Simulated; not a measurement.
# AlCd: which structure is lowest

Aim: relax 2 candidate structures of AlCd by the same steps and rank them by energy.


Method: DFT PBE, scalar-relativistic, plane waves, PAW.

### 1 The system as given

The structure is cubic, space group Fm-3m (No. 225). Conventional cell: a = 5.406 Å, b = 5.406 Å, c = 5.406 Å, α = 90.00°, β = 90.00°, γ = 90.00°. Around Al (site symmetry m-3m) lie 6 Cd at 2.70 Å. Cd (site symmetry m-3m) has 6 Al at 2.70 Å as nearest neighbours.

As a file:

```cif
data_structure
_symmetry_space_group_name_H-M 'Fm-3m'
_symmetry_Int_Tables_number 225
_cell_length_a 5.4060
_cell_length_b 5.4060
_cell_length_c 5.4060
_cell_angle_alpha 90.000
_cell_angle_beta 90.000
_cell_angle_gamma 90.000
_cell_volume 157.99
loop_
_atom_site_label
_atom_site_type_symbol
_atom_site_symmetry_multiplicity
_atom_site_Wyckoff_symbol
_atom_site_fract_x
_atom_site_fract_y
_atom_site_fract_z
_atom_site_occupancy
Al1 Al 4 a 0.00000 0.00000 0.00000 1
Cd1 Cd 4 b 0.50000 0.00000 0.00000 1
```

This is candidate A: rock salt type (Fm-3m, No. 225).

### 2 Probe: one point at the start (candidate A)

input.yaml reads:

```yaml
crystal:
  lattice:
    - [0.0, 2.7030000391, 2.7030000391]
    - [2.7030000391, 0.0, 2.7030000391]
    - [2.7030000391, 2.7030000391, 0.0]
  atoms:
    - { symbol: Al, position: [0.0, 0.0, 0.0] }
    - { symbol: Cd, position: [0.5, 0.5, 0.5] }
basis:
  ecutwfc: 420
kpoints:
  mp_grid: { grid: [6, 6, 6] }
hamiltonian:
  xc: pbe
scf:
  occupations: { method: gaussian, width: 0.1 }
  lower_state_search: "off"
output:
  forces: true
  stress: true
  eigenvalues: true
```

The run is started by

```bash
$ dft run input.yaml --threads 1 --pin off --max-ram 2560MiB --backend cpu --events-out ev --progress --plain --runs-dir out
```

Log, shortened:

```text
Warning: RAYON_NUM_THREADS=1 ignored (pool sized by the plan → 1); use --threads N
[...]
Pseudopotentials: kind: paw
Pseudopotential: Al, paw, valence charge 3, recommended cutoff 420 eV (normal), Al.paw
Pseudopotential: Cd, paw, valence charge 20, recommended cutoff 420 eV (normal), Cd.paw
Functional definition: PBE
[...]
Crystal: 2 atoms, lattice volume = 39.497 Å³
Basis set: ecut = 420 eV, 749 PW (Γ), exchange–correlation on 54×54×54 points (8 copies of the dense FFT grid, shifted against one another)
Bands: 16, of which v1, the nominal top of the filled ones, is band 12 counted from 1 (11 counted from 0)
Symmetry: 48 space group operations
Space group: Fm-3m (ITA 225), of the structure as read, at distance tolerance 3.4e-5 Å
[...]
SCF converged after 6 iterations
Free energy (F): -8791.137648 eV
[...]
E sigma→0 (E₀):  -8791.135385 eV
Entropy (-TS):   -0.004527 eV (-2.264 meV/atom)
Fermi energy:    11.088678 eV
[...]
--- Forces (eV/Å), atoms counted from 1 ---
  atom   1  Al    -0.00000000     0.00000000    -0.00000000
  atom   2  Cd     0.00000000    -0.00000000    -0.00000000
[...]
--- Stress (GPa, compression-positive) ---
        9.959778      -0.000000      -0.000000
        0.000000       9.959778       0.000000
        0.000000      -0.000000       9.959778
  P = ⅓ Tr σ = 9.9598 GPa (99.598 kbar)
--- Band table (eV; the first three rows and the last of 16) ---
  k-point 0: bands = ["-92.0664", "-53.1059", "-53.1059", "-53.1059", "1.4359", "1.8918", "1.8918", "1.9565", "1.9565", "1.9565", "14.7521", "14.7521", "14.7521", "19.0069", "19.0069", "19.0069"]
[...]
```

Wall time 0.85 s (1 thread of Arm Neoverse V1, shared host); peak memory 0.27 GiB.

The probe gives pressure 10.0 GPa, largest force 0.00 eV/Å, gap on this mesh none (metal). With stress or forces this large, a rough relaxation on a coarse mesh goes ahead of the careful one.

### 3 A loose first relaxation (candidate A)

Edit input.yaml of step 2 so:

```diff
@@ -21 +21,6 @@
   eigenvalues: true
+relax:
+  adjacent_minimum: "off"
+  f_tol: 0.04
+  max_steps: 70
+  cell: { stress_tol: 0.4 }
```

The run is started by

```bash
$ dft run input.yaml --threads 1 --pin off --max-ram 2560MiB --backend cpu --events-out ev --progress --plain --runs-dir out
```

Log:

```text
Warning: RAYON_NUM_THREADS=1 ignored (pool sized by the plan → 1); use --threads N
Engine: dft, aarch64-unknown-linux-gnu
[... 4 set-up lines as earlier in the session ...]
  parameter kappa = 0.804
  parameter beta = 0.06672455060314922
  exchange = pbe_x(kappa = kappa, mu = beta*pi^2/3)
  correlation = pbe_c(beta = beta)
Crystal: 2 atoms, lattice volume = 39.497 Å³
Basis set: ecut = 420 eV, 749 PW (Γ), exchange–correlation on 54×54×54 points (8 copies of the dense FFT grid, shifted against one another)
Bands: 16, of which v1, the nominal top of the filled ones, is band 12 counted from 1 (11 counted from 0)
[... 2 set-up lines as earlier in the session ...]
k-points: 16 of 216
Non-local potential: Al, projectors of the file, l = 0: 2, l = 1: 2, l = 2: 1
Non-local potential: Cd, projectors of the file, l = 0: 3, l = 1: 2, l = 2: 2, l = 3: 1
PAW form: soft (Blöchl's): semilocal exchange-correlation on the pseudo side does not see the compensation charge
PAW one-centre angular grid: Al, 110 points (default); XC on 64 Gauss nodes
PAW one-centre angular grid: Cd, 590 points (default); XC on 64 Gauss nodes
Initial density: superposition of atomic densities (neutral atoms: chi_scale 0, normalization atom), corrected by the library's trained network
Initial wavefunctions: pseudopotential atomic-orbital guess
Functional: x = pbe(κ = 0.804, μ = 0.2195149727645171), c = pbe(β = 0.06672455060314922)
SCF iter   1: F=—  HF=-8791.137414 eV  |F-HF|=—  |Δ(HF+E_count)|=         —  Δρ=2.00e-3  dr2=2.25e-3  ethr=1.77e-3  ⟨swp⟩=5.1  Hψ=1221  notcnv=0
preconditioner: auto → Kerker (q_TF=auto, 2.493 Å⁻¹)  [metal: Δε(μ)=0.036 eV  Ē_g=12.397 eV  σ=0.100 eV  W_gap=0.20  n_scr=14 (ndim 8)  ℏωp=22.9 eV  f_vac=0.000  D(μ)=0.91/eV (n_scr^D=8)]
SCF iter   2: F=—  HF=-8791.137557 eV  |F-HF|=—  |Δ(HF+E_count)|=   1.43e-4  Δρ=1.31e-3  dr2=9.49e-4  ethr=9.77e-6  ⟨swp⟩=1.8  Hψ=415  notcnv=0
SCF iter   3: F=—  HF=-8791.137640 eV  |F-HF|=—  |Δ(HF+E_count)|=   8.34e-5  Δρ=4.24e-4  dr2=1.05e-4  ethr=4.12e-6  ⟨swp⟩=1.6  Hψ=288  notcnv=0
SCF iter   4: F=—  HF=-8791.137648 eV  |F-HF|=—  |Δ(HF+E_count)|=   7.59e-6  Δρ=1.16e-4  dr2=5.15e-6  ethr=4.58e-7  ⟨swp⟩=2.3  Hψ=350  notcnv=0  defer=2
SCF iter   5: F=—  HF=-8791.137648 eV  |F-HF|=—  |Δ(HF+E_count)|=   8.44e-7  Δρ=2.24e-5  dr2=1.57e-7  ethr=2.24e-8  ⟨swp⟩=2.8  Hψ=376  notcnv=0  defer=2
SCF iter   6: F=-8791.137648 eV  HF=-8791.137648 eV  |F-HF|=9.70e-10  |Δ(HF+E_count)|=   4.21e-9  Δρ=2.97e-6  dr2=3.52e-9  ethr=4.35e-10  ⟨swp⟩=6.1  Hψ=956  notcnv=0
SCF 1 converged in 6 iterations: F = -8791.137648 eV  dr2 = 3.52e-9
relax step   1: F+E_penalty+E_count = -8791.13764844 eV  Δ(F+E_penalty+E_count) = +0.000e0 eV  max|allowed force component| = 3.409e-28 eV/Å  Δτ_max = 0.0000 Å  P = +9.960 GPa  Ω = 39.497 Å³  (6 SCF iters, dr2 threshold 1.00e-7 eV, accepted)
Crystal: 2 atoms, lattice volume = 45.560 Å³
Basis set: ecut = 420 eV, 893 PW (Γ), exchange–correlation on 54×54×54 points (8 copies of the dense FFT grid, shifted against one another)
Initial density: handed on by an earlier stage of this run
Initial wavefunctions: those handed on with the density
iter 1 solved again at ethr=1.93e-4 eV; its pass at ethr=3.10e-3 eV (dr2=4.44e-2 eV) is discarded
SCF iter   1: F=—  HF=-8791.327889 eV  |F-HF|=—  |Δ(HF+E_count)|=         —  Δρ=8.63e-3  dr2=4.45e-2  ethr=1.93e-4  ⟨swp⟩=1.0  Hψ=1784  notcnv=0
preconditioner: auto → none  [insulator: Δε(μ)=0.368 eV  Ē_g=11.861 eV  σ=0.100 eV  W_gap=0.75  n_scr=14 (ndim 8)  ℏωp=21.3 eV  f_vac=0.000  D(μ)=0.50/eV (n_scr^D=0)  ε∞_Penn≈4.2]
SCF iter   2: F=—  HF=-8791.313681 eV  |F-HF|=—  |Δ(HF+E_count)|=   1.42e-2  Δρ=4.50e-3  dr2=5.43e-3  ethr=1.93e-4  ⟨swp⟩=2.0  Hψ=447  notcnv=0
SCF iter   3: F=—  HF=-8791.311637 eV  |F-HF|=—  |Δ(HF+E_count)|=   2.04e-3  Δρ=1.06e-3  dr2=3.39e-4  ethr=2.36e-5  ⟨swp⟩=2.6  Hψ=537  notcnv=0
SCF iter   4: F=—  HF=-8791.311459 eV  |F-HF|=—  |Δ(HF+E_count)|=   1.79e-4  Δρ=1.22e-4  dr2=4.20e-6  ethr=1.47e-6  ⟨swp⟩=2.6  Hψ=361  notcnv=0
SCF iter   5: F=—  HF=-8791.311484 eV  |F-HF|=—  |Δ(HF+E_count)|=   2.51e-5  Δρ=1.74e-5  dr2=1.01e-7  ethr=8.70e-10  ⟨swp⟩=6.6  Hψ=1270  notcnv=0
SCF iter   6: F=-8791.311484 eV  HF=-8791.311484 eV  |F-HF|=3.71e-10  |Δ(HF+E_count)|=   5.82e-8  Δρ=1.74e-6  dr2=8.21e-10  ethr=4.40e-10  ⟨swp⟩=2.1  Hψ=856  notcnv=0
SCF 2 converged in 6 iterations: F = -8791.311484 eV  dr2 = 8.21e-10
relax step   2: F+E_penalty+E_count = -8791.31148372 eV  Δ(F+E_penalty+E_count) = -1.738e-1 eV  max|allowed force component| = 3.386e-29 eV/Å  Δτ_max = 0.0000 Å  P = +0.439 GPa  Ω = 45.560 Å³  energy of the carried Pulay correction = -1.984e-3 eV  (6 SCF iters, dr2 threshold 2.00e-7 eV, accepted)
Crystal: 2 atoms, lattice volume = 45.885 Å³
iter 1 solved again at ethr=4.42e-7 eV; its pass at ethr=3.10e-3 eV (dr2=1.02e-4 eV) is discarded
SCF iter   1: F=—  HF=-8791.311941 eV  |F-HF|=—  |Δ(HF+E_count)|=         —  Δρ=3.70e-4  dr2=8.04e-5  ethr=4.42e-7  ⟨swp⟩=2.0  Hψ=1502  notcnv=0
preconditioner: auto → none  [insulator: Δε(μ)=0.365 eV  Ē_g=11.626 eV  σ=0.100 eV  W_gap=0.75  n_scr=14 (ndim 8)  ℏωp=21.2 eV  f_vac=0.000  D(μ)=0.50/eV (n_scr^D=0)  ε∞_Penn≈4.3]
SCF iter   2: F=—  HF=-8791.311930 eV  |F-HF|=—  |Δ(HF+E_count)|=   1.05e-5  Δρ=1.87e-4  dr2=9.55e-6  ethr=3.49e-7  ⟨swp⟩=2.1  Hψ=380  notcnv=0
SCF iter   3: F=—  HF=-8791.311927 eV  |F-HF|=—  |Δ(HF+E_count)|=   3.69e-6  Δρ=4.37e-5  dr2=5.69e-7  ethr=4.15e-8  ⟨swp⟩=2.8  Hψ=482  notcnv=0
SCF iter   4: F=-8791.311926 eV  HF=-8791.311926 eV  |F-HF|=2.53e-10  |Δ(HF+E_count)|=   3.13e-7  Δρ=5.03e-6  dr2=7.44e-9  ethr=8.70e-10  ⟨swp⟩=4.9  Hψ=1092  notcnv=0
SCF 3 converged in 4 iterations: F = -8791.311926 eV  dr2 = 7.44e-9
relax step   3: F+E_penalty+E_count = -8791.31192620 eV  Δ(F+E_penalty+E_count) = -4.425e-4 eV  max|allowed force component| = 2.514e-29 eV/Å  Δτ_max = 0.0000 Å  P = +0.097 GPa  Ω = 45.885 Å³  energy of the carried Pulay correction = -2.083e-3 eV  (4 SCF iters, dr2 threshold 2.00e-7 eV, accepted)
Initial wavefunctions: pseudopotential atomic-orbital guess (no wavefunctions were taken with the density)
iter 1 solved again at ethr=3.15e-8 eV; its pass at ethr=3.10e-3 eV (dr2=7.24e-6 eV) is discarded
SCF iter   1: F=—  HF=-8791.314605 eV  |F-HF|=—  |Δ(HF+E_count)|=         —  Δρ=2.32e-4  dr2=3.83e-6  ethr=3.15e-8  ⟨swp⟩=3.3  Hψ=1927  notcnv=0
preconditioner: auto → none  [insulator: Δε(μ)=0.364 eV  Ē_g=11.617 eV  σ=0.100 eV  W_gap=0.75  n_scr=14 (ndim 8)  ℏωp=21.2 eV  f_vac=0.000  D(μ)=0.50/eV (n_scr^D=0)  ε∞_Penn≈4.3]
SCF iter   2: F=—  HF=-8791.314616 eV  |F-HF|=—  |Δ(HF+E_count)|=   1.11e-5  Δρ=1.07e-4  dr2=9.75e-7  ethr=1.66e-8  ⟨swp⟩=2.3  Hψ=413  notcnv=0
SCF iter   3: F=—  HF=-8791.314639 eV  |F-HF|=—  |Δ(HF+E_count)|=   2.26e-5  Δρ=3.88e-5  dr2=3.23e-7  ethr=4.24e-9  ⟨swp⟩=2.0  Hψ=371  notcnv=0
SCF iter   4: F=—  HF=-8791.314639 eV  |F-HF|=—  |Δ(HF+E_count)|=   9.54e-8  Δρ=5.78e-6  dr2=3.39e-9  ethr=1.41e-9  ⟨swp⟩=2.0  Hψ=416  notcnv=0
SCF iter   5: F=-8791.314639 eV  HF=-8791.314639 eV  |F-HF|=2.00e-11  |Δ(HF+E_count)|=   1.33e-8  Δρ=2.60e-7  dr2=1.64e-11  ethr=5.57e-12  ⟨swp⟩=4.1  Hψ=735  notcnv=0
SCF 4 converged in 5 iterations: F = -8791.314639 eV  dr2 = 1.64e-11
relax step   4: F+E_penalty+E_count = -8791.31463864 eV  Δ(F+E_penalty+E_count) = -2.712e-3 eV  max|allowed force component| = 3.581e-29 eV/Å  Δτ_max = 0.0000 Å  P = +0.139 GPa  Ω = 45.885 Å³  stress off target by 1.39e-1 GPa  SCF on the basis re-selected at this cell (its energy is not comparable with the rows above)  (5 SCF iters)
basis re-selected at this cell: Δ(F+E_penalty+E_count) = -2.712e-3 eV, ΔP = +0.042 GPa vs the last step (what re-selecting the basis moved, of the pressure what is left beyond the Pulay correction that the steps carried, after the strain that the cell walked since its last selection, with what the two solves' SCF thresholds leave and, on support functions, any second-order correction that the steps lacked; it is no measure of the basis error at this ecutwfc). This SCF's stress stands 1.39e-1 GPa from its target on what of the cell is left free (relax.cell.stress_tol is 4.00e-1 GPa) and its largest allowed force component is 3.58e-29 eV/Å (relax.f_tol is 4.00e-2 eV/Å): within both
SCF converged after 5 iterations
Free energy (F): -8791.314639 eV
Harris-Foulkes:  -8791.314639 eV  (|F-HF|=2.00e-11)
Internal energy: -8791.312141 eV  (E = F + TS)
E sigma→0 (E₀):  -8791.313390 eV
Entropy (-TS):   -0.002498 eV (-1.249 meV/atom)
Fermi energy:    8.838405 eV
--- Per-component energies (eV) ---
  E_band       = -486.701085
  E_kinetic    = 524.588166
  E_local      = -3841.713079  (includes V_loc(G=0)·N_el)
  E_nonlocal   = 41.984190
  E_hartree    = 1789.108039
  E_xc         = -215.648132
  E_vxc        = -249.514293  (∫ρ·V_xc dr)
  E_paw        = -4548.235904  (= ΣΔE_a)
  E_vpaw       = -540.262188  (= ΣTr[D̂ρ^β])
  E_aug_tail   = 0.000011  (compensation charges beyond the density's cutoff)
  E_ewald      = -2541.395430
  E_smearing   = -0.002498  (= −TS)
  E_closure    = -0.000000  (closes the sum)
  Σ components = -8791.314639   (vs F -8791.314639, Δ=0.00e0)
--- Forces (eV/Å), atoms counted from 1 ---
  atom   1  Al    -0.00000000     0.00000000    -0.00000000
  atom   2  Cd     0.00000000    -0.00000000     0.00000000
  max |Σ_I F_I| component: 7.14e-29 eV/Å
--- Stress (GPa, compression-positive) ---
        0.139330       0.000000       0.000000
        0.000000       0.139330       0.000000
        0.000000       0.000000       0.139330
  P = ⅓ Tr σ = 0.1393 GPa (1.393 kbar)
--- Band table (eV; the first three rows and the last of 16) ---
  k-point 0: bands = ["-93.8352", "-54.8766", "-54.8766", "-54.8766", "0.1918", "0.1918", "0.2505", "0.2505", "0.2505", "0.3285", "12.2608", "12.2608", "12.2608", "15.7890", "16.5005", "16.5005"]
  k-point 1: bands = ["-93.8352", "-54.8768", "-54.8767", "-54.8767", "0.1710", "0.1710", "0.2293", "0.2852", "0.2852", "0.7409", "9.9674", "12.2378", "12.2378", "15.2242", "16.3031", "16.3031"]
  k-point 2: bands = ["-93.8352", "-54.8772", "-54.8767", "-54.8767", "0.1200", "0.1200", "0.1829", "0.3666", "0.3666", "1.9680", "6.7754", "12.4103", "12.4103", "14.3388", "14.4182", "14.4182"]
  k-point 15: bands = ["-93.8352", "-54.8773", "-54.8771", "-54.8770", "-0.1676", "0.1951", "0.2187", "0.3659", "0.4689", "5.5131", "6.4183", "6.8983", "7.9245", "13.1349", "15.1039", "17.6698"]
--- Relaxed structure (3 steps of the walk, 3 accepted, 1 SCFs on fresh bases) ---
  F+E_penalty+E_count = -8791.31463864 eV   max|allowed force component| = 3.581e-29 eV/Å   (the final SCF, on the basis selected at the relaxed cell)
  cell:  # Å, volume = 45.8845 Å³
    - [8.437232408740882e-34, 2.8414852910102786, 2.8414852910102786]
    - [2.8414852910102786, 2.397811710907243e-33, 2.8414852910102786]
    - [2.8414852910102786, 2.8414852910102786, 1.7833802115134566e-34]
  atoms:
    - { symbol: Al, position: [-3.325073231149069e-34, 2.897563815715849e-33, 1.4250313847777051e-34] }
    - { symbol: Cd, position: [0.5, 0.5, 0.5] }
```

It took 3.6 s on 1 thread of Arm Neoverse V1, shared host; peak memory 0.29 GiB.

Relaxation path:

```
step  E - E(step 1) (eV/cell)  largest force component (eV/Å)  pressure (GPa)  volume (Å³)
   1                   0.0000                          0.0000            9.96        39.50
   2                  -0.1738                          0.0000            0.44        45.56
   3                  -0.1743                          0.0000            0.10        45.88
   4                  -0.1770                          0.0000            0.14        45.88
```

Step 1 is the start. Step 4 repeats the geometry before it on a plane-wave basis chosen anew for that cell, so its energy need not be comparable with the rows above.

Lengths and angles in the start's conventional setting:

|  | before | after | change |
| --- | --- | --- | --- |
| a (Å) | 5.406 | 5.683 | +5.1 % |
| b (Å) | 5.406 | 5.683 | +5.1 % |
| c (Å) | 5.406 | 5.683 | +5.1 % |
| volume (Å³/atom) | 19.75 | 22.94 | +16.2 % |
| shortest distance (Å) | 2.703 | 2.841 | +5.1 % |
| space group (0.01 Å) | Fm-3m | Fm-3m | same |

The run keeps the 48 symmetry operations of the start, so it could not have lowered the symmetry.

### 4 Relaxing cell and atoms (candidate A)

input.yaml reads:

```yaml
crystal:
  lattice:
    - [0.0, 2.841485291, 2.841485291]
    - [2.841485291, 0.0, 2.841485291]
    - [2.841485291, 2.841485291, 0.0]
  atoms:
    - { symbol: Al, position: [0.0, 0.0, 0.0] }
    - { symbol: Cd, position: [0.5, 0.5, 0.5] }
basis:
  ecutwfc: 420
kpoints:
  mp_grid: { grid: [16, 16, 16] }
hamiltonian:
  xc: pbe
scf:
  occupations: { method: gaussian, width: 0.1 }
output:
  forces: true
  stress: true
  eigenvalues: true
relax:
  adjacent_minimum: "off"
  f_tol: 0.01
  max_steps: 80
  cell: { stress_tol: 0.05 }
```

The run is started by

```bash
$ dft run input.yaml --threads 1 --pin off --max-ram 2560MiB --backend cpu --events-out ev --progress --plain --runs-dir out
```

Log, shortened:

```text
Warning: RAYON_NUM_THREADS=1 ignored (pool sized by the plan → 1); use --threads N
[...]
[... 4 set-up lines as earlier in the session ...]
[...]
Crystal: 2 atoms, lattice volume = 45.885 Å³
[...]
  F+E_penalty+E_count = -8791.25761746 eV   max|allowed force component| = 2.310e-29 eV/Å   (the final SCF, on the basis selected at the relaxed cell)
  cell:  # Å, volume = 46.4352 Å³
    - [-2.5476860164477955e-34, 2.852808171543879, 2.852808171543879]
    - [2.852808171543879, 2.1655331139806256e-34, 2.852808171543879]
    - [2.852808171543879, 2.852808171543879, 7.006136545231427e-35]
  atoms:
    - { symbol: Al, position: [-2.033369608301344e-34, 1.694474673584145e-34, 1.0166848041491309e-34] }
    - { symbol: Cd, position: [0.5, 0.5, 0.5] }
```

It took 22 s on 1 thread of Arm Neoverse V1, shared host; peak memory 0.38 GiB.

The steps of the relaxation:

| step | energy from step 1 (eV/cell) | largest force component (eV/Å) | pressure (GPa) | volume (Å³) |
| --- | --- | --- | --- | --- |
| 1 | 0.0000 | 0.0000 | 0.51 | 45.88 |
| 2 | -0.0007 | 0.0000 | -0.06 | 46.50 |
| 3 | -0.0007 | 0.0000 | 0.00 | 46.44 |
| 4 | -0.0009 | 0.0000 | 0.00 | 46.44 |

Step 1 is the start. Step 4 repeats the geometry before it on a plane-wave basis chosen anew for that cell, so its energy need not be comparable with the rows above.

Lengths and angles in the start's conventional setting:

|  | before | after | change |
| --- | --- | --- | --- |
| a (Å) | 5.683 | 5.706 | +0.4 % |
| b (Å) | 5.683 | 5.706 | +0.4 % |
| c (Å) | 5.683 | 5.706 | +0.4 % |
| volume (Å³/atom) | 22.94 | 23.22 | +1.2 % |
| shortest distance (Å) | 2.841 | 2.853 | +0.4 % |
| space group (0.01 Å) | Fm-3m | Fm-3m | same |

Forces and stress were held to the start's 48 operations: a distortion of lower symmetry was not tested.

### 5 Candidate B: GeS type (Pnma, No. 62)

Symmetry: Pnma, No. 62, orthorhombic system. The conventional cell has a = 10.397 Å, b = 3.635 Å, c = 4.282 Å, α = 90.00°, β = 90.00°, γ = 90.00°. Around Al (site symmetry m) lie 3 Cd at 2.45 to 2.49 Å. Cd (site symmetry m) is surrounded by 3 Al at 2.45 to 2.49 Å.

```cif
data_structure
_symmetry_space_group_name_H-M 'P 1'
_symmetry_Int_Tables_number 1
_cell_length_a 10.3969
_cell_length_b 3.6349
_cell_length_c 4.2822
_cell_angle_alpha 90.000
_cell_angle_beta 90.000
_cell_angle_gamma 90.000
_cell_volume 161.83
loop_
_atom_site_label
_atom_site_type_symbol
_atom_site_fract_x
_atom_site_fract_y
_atom_site_fract_z
_atom_site_occupancy
Al1 Al 0.12100 0.25000 0.10600 1
Al2 Al 0.87900 0.75000 0.89400 1
Al3 Al 0.37900 0.75000 0.60600 1
Al4 Al 0.62100 0.25000 0.39400 1
Cd1 Cd 0.85200 0.25000 0.50300 1
Cd2 Cd 0.14800 0.75000 0.49700 1
Cd3 Cd 0.64800 0.75000 0.00300 1
Cd4 Cd 0.35200 0.25000 0.99700 1
```

### 6 Probe: one point at the start (candidate B)

input.yaml reads:

```yaml
crystal:
  lattice:
    - [10.39689567, 0.0, 0.0]
    - [0.0, 3.6349299996, 0.0]
    - [0.0, 0.0, 4.2822463009]
  atoms:
    - { symbol: Al, position: [0.121, 0.25, 0.106] }
    - { symbol: Al, position: [0.879, 0.75, 0.894] }
    - { symbol: Al, position: [0.379, 0.75, 0.606] }
    - { symbol: Al, position: [0.621, 0.25, 0.394] }
    - { symbol: Cd, position: [0.852, 0.25, 0.503] }
    - { symbol: Cd, position: [0.148, 0.75, 0.497] }
    - { symbol: Cd, position: [0.648, 0.75, 0.003] }
    - { symbol: Cd, position: [0.352, 0.25, 0.997] }
basis:
  ecutwfc: 420
kpoints:
  mp_grid: { grid: [2, 6, 4] }
hamiltonian:
  xc: pbe
scf:
  occupations: { method: gaussian, width: 0.1 }
  lower_state_search: "off"
output:
  forces: true
  stress: true
  eigenvalues: true
```

The run is started by

```bash
$ dft run input.yaml --threads 1 --pin off --max-ram 2560MiB --backend cpu --events-out ev --progress --plain --runs-dir out
```

Log, shortened:

```text
[...]
SCF converged after 6 iterations
Free energy (F): -35162.558590 eV
[...]
E sigma→0 (E₀):  -35162.550189 eV
Entropy (-TS):   -0.016803 eV (-2.100 meV/atom)
Fermi energy:    10.927339 eV
[...]
--- Forces (eV/Å), atoms counted from 1 ---
  atom   1  Al    -2.49277311     0.00000000    -1.83815543
  atom   2  Al     2.49277311     0.00000000     1.83815543
  atom   3  Al     2.49277311     0.00000000    -1.83815543
[...]
  atom   5  Cd     1.71372425     0.00000000    -1.75710267
  atom   6  Cd    -1.71372425     0.00000000     1.75710267
  atom   7  Cd    -1.71372425     0.00000000    -1.75710267
  atom   8  Cd     1.71372425     0.00000000     1.75710267
[...]
--- Stress (GPa, compression-positive) ---
       11.828124       0.000000       0.000000
        0.000000      14.645203       0.000000
        0.000000       0.000000      11.441317
  P = ⅓ Tr σ = 12.6382 GPa (126.382 kbar)
--- Band table (eV; the first three rows and the last of 24) ---
[...]
```

It took 12 s on 1 thread of Arm Neoverse V1, shared host; peak memory 0.45 GiB.

Read-out: pressure 12.6 GPa, largest force 3.10 eV/Å, gap on this mesh none (metal). With stress or forces this large, a rough relaxation on a coarse mesh goes ahead of the careful one.

(Continued in part 2 of 3.)
